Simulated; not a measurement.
# CoSi2: relaxing cell and atoms, part 2 of 4

The task, for CoSi2: 4 runs in a chain (relaxing cell and atoms).

DFT PBEsol, scalar-relativistic, plane waves, PAW.

**3. Relaxing cell and atoms**

It takes the final geometry of step 2: the cell is strained.

The input, input.yaml:

```yaml
crystal:
  lattice:
    - [5.3388478882, 0.0, 0.0]
    - [0.0, 5.3388478882, 0.0]
    - [0.0, 0.0, 5.29103731]
  atoms:
    - { symbol: Co, position: [0.0, 0.0, 0.0] }
    - { symbol: Co, position: [0.0, 0.5, 0.5] }
    - { symbol: Co, position: [0.5, 0.0, 0.5] }
    - { symbol: Co, position: [0.5, 0.5, 0.0] }
    - { symbol: Si, position: [0.25, 0.25, 0.25] }
    - { symbol: Si, position: [0.75, 0.75, 0.75] }
    - { symbol: Si, position: [0.25, 0.75, 0.75] }
    - { symbol: Si, position: [0.75, 0.25, 0.25] }
    - { symbol: Si, position: [0.75, 0.25, 0.75] }
    - { symbol: Si, position: [0.25, 0.75, 0.25] }
    - { symbol: Si, position: [0.75, 0.75, 0.25] }
    - { symbol: Si, position: [0.25, 0.25, 0.75] }
scf:
  occupations: { method: methfessel_paxton, width: 0.1 }
output:
  forces: true
  stress: true
  eigenvalues: true
kpoints:
  mp_grid: { grid: [10, 10, 10] }
hamiltonian:
  xc: pbesol
relax:
  f_tol: 0.005
  adjacent_minimum: "off"
  cell: { stress_tol: 0.03, fix: [a, b, angles] }
```

Launch:

```console
> dft run input.yaml --threads 4 --pin off --max-ram 10240MiB --backend cpu --events-out ev --progress --plain --runs-dir out
```

The log of the run:

```text
Warning: RAYON_NUM_THREADS=4 ignored (pool sized by the plan → 4); use --threads N
Engine: dft, x86_64-unknown-linux-gnu
Pseudopotentials: kind: paw
Pseudopotential: Co, paw, valence charge 17, recommended cutoff 420 eV (normal), Co.paw
Pseudopotential: Si, paw, valence charge 4, recommended cutoff 420 eV (normal), Si.paw
Functional definition: PBEsol
  exchange = pbesol_x
  correlation = pbesol_c
Crystal: 12 atoms, lattice volume = 150.812 Å³
Basis set: ecut = 420 eV, 2945 PW (Γ), exchange–correlation on 72×72×72 points (8 copies of the dense FFT grid, shifted against one another)
Bands: 62, of which v1, the nominal top of the filled ones, is band 50 counted from 1 (49 counted from 0)
Symmetry: 64 space group operations
Space group: I4/mmm (ITA 139), of the structure as read, at distance tolerance 5.3e-5 Å
k-points: 126 of 1000
Non-local potential: Co, projectors of the file, l = 0: 3, l = 1: 2, l = 2: 3, l = 3: 1
Non-local potential: Si, projectors of the file, l = 0: 2, l = 1: 2, l = 2: 2
PAW form: soft (Blöchl's): semilocal exchange-correlation on the pseudo side does not see the compensation charge
PAW frozen core: Co, regenerated for the run's functional, and the local potential with it (the file was generated under x = pbe(κ = 0.804, μ = 0.2195149727645171), c = pbe(β = 0.06672455060314922))
PAW frozen core: Si, regenerated for the run's functional, and the local potential with it (the file was generated under x = pbe(κ = 0.804, μ = 0.2195149727645171), c = pbe(β = 0.06672455060314922))
PAW one-centre angular grid: Co, 590 points (default); XC on 64 Gauss nodes
PAW one-centre angular grid: Si, 110 points (default); XC on 64 Gauss nodes
Initial density: superposition of atomic densities (neutral atoms: chi_scale 0, normalization atom), corrected by the library's trained network
Initial wavefunctions: pseudopotential atomic-orbital guess
Functional: x = pbesol(κ = 0.804, μ = 0.12345679012345678), c = pbesol(β = 0.046)
SCF iter   1: F=—  HF=-25350.909703 eV  |F-HF|=—  |Δ(HF+E_count)|=         —  Δρ=1.72e-2  dr2=3.09e-1  ethr=1.77e-3  ⟨swp⟩=7.2  Hψ=32158  notcnv=0  defer=89
preconditioner: auto → Kerker (q_TF=auto, 2.548 Å⁻¹)  [metal: Δε(μ)=0.012 eV  Ē_g=7.129 eV  σ=0.100 eV  W_gap=0.10  n_scr=32 (ndim 8)  ℏωp=24.9 eV  f_vac=0.003  D(μ)=4.27/eV (n_scr^D=26)]
SCF iter   2: F=—  HF=-25350.879943 eV  |F-HF|=—  |Δ(HF+E_count)|=   2.98e-2  S|Δr|=    0.00e0  Δρ=5.80e-3  dr2=4.79e-2  ethr=3.09e-4  ⟨swp⟩=2.0  Hψ=9833  notcnv=0  defer=608
SCF iter   3: F=—  HF=-25350.876493 eV  |F-HF|=—  |Δ(HF+E_count)|=   3.45e-3  S|Δr|=    0.00e0  Δρ=1.21e-3  dr2=2.95e-3  ethr=4.79e-5  ⟨swp⟩=2.1  Hψ=9033  notcnv=0  defer=608
SCF iter   4: F=—  HF=-25350.876729 eV  |F-HF|=—  |Δ(HF+E_count)|=   2.36e-4  S|Δr|=    0.00e0  Δρ=4.98e-4  dr2=5.93e-4  ethr=2.95e-6  ⟨swp⟩=2.0  Hψ=10540  notcnv=0  defer=608
SCF iter   5: F=—  HF=-25350.876781 eV  |F-HF|=—  |Δ(HF+E_count)|=   5.18e-5  S|Δr|=    0.00e0  Δρ=3.51e-4  dr2=1.35e-4  ethr=5.93e-7  ⟨swp⟩=2.0  Hψ=11314  notcnv=0  defer=608
SCF iter   6: F=—  HF=-25350.876773 eV  |F-HF|=—  |Δ(HF+E_count)|=   7.82e-6  S|Δr|=    0.00e0  Δρ=1.33e-4  dr2=1.69e-5  ethr=1.35e-7  ⟨swp⟩=2.0  Hψ=9939  notcnv=0  defer=608
SCF iter   7: F=—  HF=-25350.876804 eV  |F-HF|=—  |Δ(HF+E_count)|=   3.11e-5  S|Δr|=    0.00e0  Δρ=6.32e-5  dr2=3.44e-6  ethr=1.69e-8  ⟨swp⟩=1.0  Hψ=7171  notcnv=0  defer=608
SCF iter   8: F=-25350.876804 eV  HF=-25350.876804 eV  |F-HF|=6.46e-9  |Δ(HF+E_count)|=   2.08e-7  S|Δr|=    0.00e0  Δρ=4.30e-6  dr2=1.71e-8  ethr=1.00e-10  ⟨swp⟩=10.9  Hψ=38153  notcnv=0
SCF 1 converged in 8 iterations: F = -25350.876804 eV  dr2 = 1.71e-8
relax step   1: F+E_penalty+E_count = -25350.87680407 eV  Δ(F+E_penalty+E_count) = +0.000e0 eV  max|allowed force component| = 8.448e-18 eV/Å  Δτ_max = 0.0000 Å  P = -1.163 GPa  Ω = 150.812 Å³  fix = [a, b, alpha, beta, gamma]  reactions: a -1.472, b -1.472 GPa  (8 SCF iters, dr2 threshold 1.00e-7 eV, accepted)
Crystal: 12 atoms, lattice volume = 150.650 Å³
Initial density: handed on by an earlier stage of this run
Initial wavefunctions: those handed on with the density
iter 1 solved again at ethr=1.29e-8 eV; its pass at ethr=3.10e-3 eV (dr2=1.29e-5 eV) is discarded
SCF iter   1: F=—  HF=-25350.877257 eV  |F-HF|=—  |Δ(HF+E_count)|=         —  Δρ=1.25e-4  dr2=1.50e-5  ethr=1.29e-8  ⟨swp⟩=3.1  Hψ=36915  notcnv=0
preconditioner: auto → Kerker (q_TF=auto, 2.548 Å⁻¹)  [metal: Δε(μ)=0.008 eV  Ē_g=7.149 eV  σ=0.100 eV  W_gap=0.07  n_scr=32 (ndim 8)  ℏωp=24.9 eV  f_vac=0.000  D(μ)=4.00/eV (n_scr^D=26)]
SCF iter   2: F=—  HF=-25350.877294 eV  |F-HF|=—  |Δ(HF+E_count)|=   3.65e-5  S|Δr|=    0.00e0  Δρ=6.69e-5  dr2=6.34e-6  ethr=1.29e-8  ⟨swp⟩=1.5  Hψ=9706  notcnv=0
SCF iter   3: F=—  HF=-25350.877292 eV  |F-HF|=—  |Δ(HF+E_count)|=   1.32e-6  S|Δr|=    0.00e0  Δρ=2.15e-5  dr2=1.15e-6  ethr=6.34e-9  ⟨swp⟩=1.2  Hψ=8560  notcnv=0
SCF iter   4: F=-25350.877292 eV  HF=-25350.877292 eV  |F-HF|=5.75e-8  |Δ(HF+E_count)|=   2.29e-7  S|Δr|=    0.00e0  Δρ=7.31e-6  dr2=9.95e-8  ethr=7.41e-10  ⟨swp⟩=5.5  Hψ=28434  notcnv=0
SCF 2 converged in 4 iterations: F = -25350.877292 eV  dr2 = 9.95e-8
relax step   2: F+E_penalty+E_count = -25350.87729201 eV  Δ(F+E_penalty+E_count) = -4.879e-4 eV  max|allowed force component| = 1.482e-17 eV/Å  Δτ_max = 0.0000 Å  P = -0.957 GPa  Ω = 150.650 Å³  energy of the carried Pulay correction = +8.275e-5 eV  fix = [a, b, alpha, beta, gamma]  reactions: a -1.306, b -1.306 GPa  (4 SCF iters, dr2 threshold 7.41e-7 eV, accepted)
Crystal: 12 atoms, lattice volume = 150.504 Å³
iter 1 solved again at ethr=1.14e-8 eV; its pass at ethr=3.10e-3 eV (dr2=1.14e-5 eV) is discarded
SCF iter   1: F=—  HF=-25350.877451 eV  |F-HF|=—  |Δ(HF+E_count)|=         —  Δρ=1.10e-4  dr2=1.26e-5  ethr=1.14e-8  ⟨swp⟩=3.1  Hψ=36840  notcnv=0
preconditioner: auto → Kerker (q_TF=auto, 2.549 Å⁻¹)  [metal: Δε(μ)=0.008 eV  Ē_g=7.155 eV  σ=0.100 eV  W_gap=0.07  n_scr=32 (ndim 8)  ℏωp=25.0 eV  f_vac=0.000  D(μ)=3.99/eV (n_scr^D=26)]
SCF iter   2: F=—  HF=-25350.877485 eV  |F-HF|=—  |Δ(HF+E_count)|=   3.43e-5  S|Δr|=    0.00e0  Δρ=6.12e-5  dr2=5.72e-6  ethr=1.14e-8  ⟨swp⟩=1.0  Hψ=7812  notcnv=0
SCF iter   3: F=—  HF=-25350.877484 eV  |F-HF|=—  |Δ(HF+E_count)|=   1.19e-6  S|Δr|=    0.00e0  Δρ=1.74e-5  dr2=8.28e-7  ethr=5.72e-9  ⟨swp⟩=1.9  Hψ=11827  notcnv=0
SCF iter   4: F=-25350.877484 eV  HF=-25350.877484 eV  |F-HF|=2.87e-8  |Δ(HF+E_count)|=   1.14e-7  S|Δr|=    0.00e0  Δρ=5.96e-6  dr2=6.51e-8  ethr=1.67e-10  ⟨swp⟩=3.5  Hψ=31902  notcnv=0
the search or the solves at the SCF's close seem to have found levels that the self-consistency loop had missed (the run counts 1). By its estimate they hold under 1e-12 electrons; where the run keeps them, the occupations were computed again with them
SCF 3 converged in 4 iterations: F = -25350.877484 eV  dr2 = 6.51e-8
relax step   3: F+E_penalty+E_count = -25350.87748381 eV  Δ(F+E_penalty+E_count) = -1.918e-4 eV  max|allowed force component| = 1.525e-17 eV/Å  Δτ_max = 0.0000 Å  P = -0.769 GPa  Ω = 150.504 Å³  energy of the carried Pulay correction = +1.575e-4 eV  fix = [a, b, alpha, beta, gamma]  reactions: a -1.155, b -1.155 GPa  (4 SCF iters, dr2 threshold 1.67e-7 eV, accepted)
Initial wavefunctions: pseudopotential atomic-orbital guess (no wavefunctions were taken with the density)
iter 1 solved again at ethr=4.46e-6 eV; its pass at ethr=3.10e-3 eV (dr2=4.46e-3 eV) is discarded
SCF iter   1: F=—  HF=-25350.877290 eV  |F-HF|=—  |Δ(HF+E_count)|=         —  Δρ=1.52e-5  dr2=1.64e-7  ethr=4.46e-6  ⟨swp⟩=2.9  Hψ=48724  notcnv=0
eigensolver tolerance schedule: the retry pair's looser diagonalisation over-reported the residual by 27231.29 of it (diagonalisation noise at an unbounded share of the residual, at the tolerance the schedule requests for it); recorded, not acted on — ethr = c·dr2/N_el stays at c = 1.0e-1
SCF iter   2: F=—  HF=-25350.877331 eV  |F-HF|=—  |Δ(HF+E_count)|=   4.10e-5  S|Δr|=    0.00e0  Δρ=4.66e-6  dr2=3.25e-8  ethr=1.64e-10  ⟨swp⟩=3.3  Hψ=18448  notcnv=0
SCF iter   3: F=—  HF=-25350.877331 eV  |F-HF|=—  |Δ(HF+E_count)|=   1.70e-9  S|Δr|=    0.00e0  Δρ=2.92e-6  dr2=1.62e-8  ethr=3.25e-11  ⟨swp⟩=1.0  Hψ=7844  notcnv=0
SCF iter   4: F=—  HF=-25350.877331 eV  |F-HF|=—  |Δ(HF+E_count)|=   2.95e-9  S|Δr|=    0.00e0  Δρ=1.43e-6  dr2=3.50e-9  ethr=1.62e-11  ⟨swp⟩=2.1  Hψ=12114  notcnv=0
SCF iter   5: F=—  HF=-25350.877331 eV  |F-HF|=—  |Δ(HF+E_count)|=  3.93e-10  S|Δr|=    0.00e0  Δρ=2.85e-7  dr2=2.01e-10  ethr=3.50e-12  ⟨swp⟩=2.6  Hψ=11921  notcnv=0
SCF iter   6: F=-25350.877331 eV  HF=-25350.877331 eV  |F-HF|=3.64e-11  |Δ(HF+E_count)|=  1.46e-11  S|Δr|=    0.00e0  Δρ=1.85e-7  dr2=4.21e-11  ethr=1.00e-12  ⟨swp⟩=6.1  Hψ=28061  notcnv=0
SCF 4 converged in 6 iterations: F = -25350.877331 eV  dr2 = 4.21e-11
relax step   4: F+E_penalty+E_count = -25350.87733062 eV  Δ(F+E_penalty+E_count) = +1.532e-4 eV  max|allowed force component| = 1.330e-17 eV/Å  Δτ_max = 0.0000 Å  P = -0.771 GPa  Ω = 150.504 Å³  fix = [a, b, alpha, beta, gamma]  reactions: a -1.156, b -1.156 GPa  stress off target by 2.33e-3 GPa on what of the cell is left free  SCF on the basis re-selected at this cell (its energy is not comparable with the rows above)  (6 SCF iters)
basis re-selected at this cell: Δ(F+E_penalty+E_count) = +1.532e-4 eV, ΔP = -0.002 GPa vs the last step (what re-selecting the basis moved, of the pressure what is left beyond the Pulay correction that the steps carried, after the strain that the cell walked since its last selection, with what the two solves' SCF thresholds leave and, on support functions, any second-order correction that the steps lacked; it is no measure of the basis error at this ecutwfc). This SCF's stress stands 2.33e-3 GPa from its target on what of the cell is left free (relax.cell.stress_tol is 3.00e-2 GPa) and its largest allowed force component is 1.33e-17 eV/Å (relax.f_tol is 5.00e-3 eV/Å): within both
SCF converged after 6 iterations
Stability not checked: this state was not tested for a lower state beside it, because cold or Methfessel-Paxton smearing, or corrected tetrahedra, fill the levels in a way that the test cannot read (fill_not_monotonic; see scf.lower_state_search)
Free energy (F): -25350.877331 eV
Harris-Foulkes:  -25350.877331 eV  (|F-HF|=3.64e-11)
Internal energy: -25350.877326 eV  (E = F + TS)
E sigma→0 (E₀):  -25350.877330 eV
Entropy (-TS):   -0.000004 eV (-0.000 meV/atom)
Fermi energy:    13.103970 eV
--- Per-component energies (eV) ---
  E_band       = -1112.978219
  E_kinetic    = 2197.638906
  E_local      = -16295.726407  (includes V_loc(G=0)·N_el)
  E_nonlocal   = 2014.831307
  E_hartree    = 7087.728651
  E_xc         = -1090.931263
  E_vxc        = -1223.044795  (∫ρ·V_xc dr)
  E_paw        = -9927.283995  (= ΣΔE_a)
  E_vpaw       = -1982.133788  (= ΣTr[D̂ρ^β])
  E_aug_tail   = 0.000341  (compensation charges beyond the density's cutoff)
  E_ewald      = -9338.141029
  E_core_change = 1.006162  (= ΣΔE_core)
  E_smearing   = -0.000004  (= −TS)
  E_closure    = -0.000000  (closes the sum)
  Σ components = -25350.877331   (vs F -25350.877331, Δ=0.00e0)
--- Forces (eV/Å), atoms counted from 1 ---
  atom   1  Co    -0.00000000    -0.00000000     0.00000000
  atom   2  Co     0.00000000    -0.00000000    -0.00000000
  atom   3  Co    -0.00000000     0.00000000    -0.00000000
  atom   4  Co     0.00000000     0.00000000     0.00000000
  atom   5  Si     0.00000000    -0.00000000    -0.00000000
  atom   6  Si    -0.00000000     0.00000000    -0.00000000
  atom   7  Si     0.00000000    -0.00000000     0.00000000
  atom   8  Si    -0.00000000     0.00000000     0.00000000
  atom   9  Si     0.00000000    -0.00000000    -0.00000000
  atom  10  Si    -0.00000000     0.00000000     0.00000000
  atom  11  Si     0.00000000    -0.00000000    -0.00000000
  atom  12  Si    -0.00000000     0.00000000     0.00000000
  max |Σ_I F_I| component: 2.08e-17 eV/Å
--- Stress (GPa, compression-positive) ---
       -1.155786      -0.000000       0.000000
       -0.000000      -1.155786      -0.000000
        0.000000      -0.000000      -0.002326
  P = ⅓ Tr σ = -0.7713 GPa (-7.713 kbar)
--- Band table (eV; the first three rows and the last of 126) ---
  k-point 0: bands = ["-81.3663", "-81.3663", "-81.3663", "-81.3663", "-44.8325", "-44.8325", "-44.8308", "-44.8308", "-44.8307", "-44.8307", "-44.8297", "-44.8297", "-44.8202", "-44.8184", "-44.8184", "-44.8174", "-0.1767", "3.9465", "3.9465", "4.1152", "5.7660", "5.7660", "5.7725", "6.5328", "6.6707", "6.6707", "8.8986", "8.9522", "8.9522", "9.3529", "9.3529", "9.3552", "9.3552", "9.4849", "9.4849", "11.0533", "11.0533", "11.0995", "11.0995", "11.1067", "11.1067", "11.1161", "11.1161", "11.1185", "11.1492", "11.1699", "11.7389", "11.7517", "11.7517", "14.0972", "14.7526", "14.8329", "14.8329", "15.9772", "16.0318", "16.0318", "16.4892", "16.4892", "16.5481", "16.6082", "16.6970", "16.6970"]
  k-point 1: bands = ["-81.3663", "-81.3663", "-81.3662", "-81.3662", "-44.8324", "-44.8324", "-44.8307", "-44.8307", "-44.8307", "-44.8307", "-44.8297", "-44.8297", "-44.8201", "-44.8184", "-44.8184", "-44.8174", "-0.1242", "3.7157", "3.9868", "3.9868", "5.8161", "5.8161", "6.2329", "6.5254", "6.5254", "6.5731", "8.8056", "8.9535", "8.9535", "9.2194", "9.2194", "9.3240", "9.3240", "9.4972", "9.4972", "11.0536", "11.0536", "11.1082", "11.1082", "11.1233", "11.1327", "11.1840", "11.1840", "11.2075", "11.2820", "11.2820", "11.7226", "11.7923", "11.7923", "14.1526", "14.7476", "14.9051", "14.9051", "15.6762", "15.6762", "15.9847", "16.1679", "16.1679", "16.4340", "16.6687", "17.5854", "17.5854"]
  k-point 2: bands = ["-81.3663", "-81.3663", "-81.3662", "-81.3662", "-44.8323", "-44.8323", "-44.8308", "-44.8308", "-44.8307", "-44.8307", "-44.8298", "-44.8298", "-44.8199", "-44.8184", "-44.8184", "-44.8176", "0.0328", "3.0108", "4.1070", "4.1070", "5.9657", "5.9657", "6.1735", "6.1735", "6.6928", "7.1116", "8.5559", "8.6702", "8.6702", "8.9584", "8.9584", "9.2531", "9.2531", "9.8302", "9.8302", "10.9789", "11.0543", "11.0543", "11.0815", "11.0815", "11.1742", "11.3879", "11.4210", "11.4210", "11.4982", "11.4982", "11.6758", "11.9672", "11.9672", "14.2820", "14.7326", "14.8425", "14.8425", "15.1313", "15.1313", "15.8792", "16.0103", "16.5829", "16.5829", "17.0373", "17.6189", "18.6312"]
  k-point 125: bands = ["-81.3663", "-81.3663", "-81.3663", "-81.3663", "-44.8317", "-44.8317", "-44.8317", "-44.8317", "-44.8302", "-44.8302", "-44.8302", "-44.8302", "-44.8185", "-44.8185", "-44.8185", "-44.8185", "3.1952", "3.1952", "3.1952", "3.1952", "3.7611", "3.7611", "3.7611", "3.7611", "9.4124", "9.4124", "9.4124", "9.4124", "9.4415", "9.4415", "9.4415", "9.4415", "10.8711", "10.8711", "10.8711", "10.8711", "11.4289", "11.4289", "11.4289", "11.4289", "11.4367", "11.4367", "11.4367", "11.4367", "12.5919", "12.5919", "12.5919", "12.5919", "12.6706", "12.6706", "12.6706", "12.6706", "15.8330", "15.8330", "15.8330", "15.8330", "16.6076", "16.6076", "16.6076", "16.6076", "16.6271", "16.6271"]
--- Relaxed structure (3 steps of the walk, 3 accepted, 1 SCFs on fresh bases) ---
  F+E_penalty+E_count = -25350.87733062 eV   max|allowed force component| = 1.330e-17 eV/Å   (the final SCF, on the basis selected at the relaxed cell)
  cell:  # Å, volume = 150.5043 Å³
    - [5.3388478882, -7.843038049926002e-128, 9.4719783792749e-129]
    - [-7.843038049926002e-128, 5.3388478882, -1.2123872250950956e-128]
    - [9.387154692124729e-129, -1.2015300260424302e-128, 5.28024210654065]
  atoms:
    - { symbol: Co, position: [2.956984252433139e-36, 3.618984698125542e-36, -1.4514916405630634e-36] }
    - { symbol: Co, position: [3.872922784832384e-36, 0.49999999999999994, 0.5] }
    - { symbol: Co, position: [0.49999999999999994, -3.426696320330188e-36, 0.5] }
    - { symbol: Co, position: [0.49999999999999994, 0.49999999999999994, -1.3626248054265496e-36] }
    - { symbol: Si, position: [0.24999999999999997, 0.24999999999999997, 0.25] }
    - { symbol: Si, position: [0.75, 0.75, 0.75] }
    - { symbol: Si, position: [0.24999999999999997, 0.75, 0.75] }
    - { symbol: Si, position: [0.75, 0.24999999999999997, 0.25] }
    - { symbol: Si, position: [0.75, 0.24999999999999997, 0.75] }
    - { symbol: Si, position: [0.24999999999999997, 0.75, 0.25] }
    - { symbol: Si, position: [0.75, 0.75, 0.25] }
    - { symbol: Si, position: [0.24999999999999997, 0.24999999999999997, 0.75] }
```

It took 47 s on 4 threads of Intel Xeon Platinum 8488C (Sapphire Rapids), shared host; peak memory 1.2 GiB.

Relaxation path:

```
step  E - E(step 1) (eV/cell)  largest force component (eV/Å)  pressure (GPa)  volume (Å³)
   1                   0.0000                          0.0000           -1.16       150.81
   2                  -0.0005                          0.0000           -0.96       150.65
   3                  -0.0007                          0.0000           -0.77       150.50
   4                  -0.0005                          0.0000           -0.77       150.50
```

Step 1 is the start. Step 4 repeats the geometry before it on a plane-wave basis chosen anew for that cell, so its energy need not be comparable with the rows above.

|  | before | after | change |
| --- | --- | --- | --- |
| a (Å) | 5.339 | 5.339 | 0.0 % |
| b (Å) | 5.339 | 5.339 | 0.0 % |
| c (Å) | 5.291 | 5.280 | -0.2 % |
| volume (Å³/atom) | 12.57 | 12.54 | -0.2 % |
| shortest distance (Å) | 2.305 | 2.303 | -0.1 % |
| space group (0.01 Å) | I4/mmm | I4/mmm | same |

The run keeps the 64 symmetry operations of the start, so it could not have lowered the symmetry.

[end of part 2 of 4]
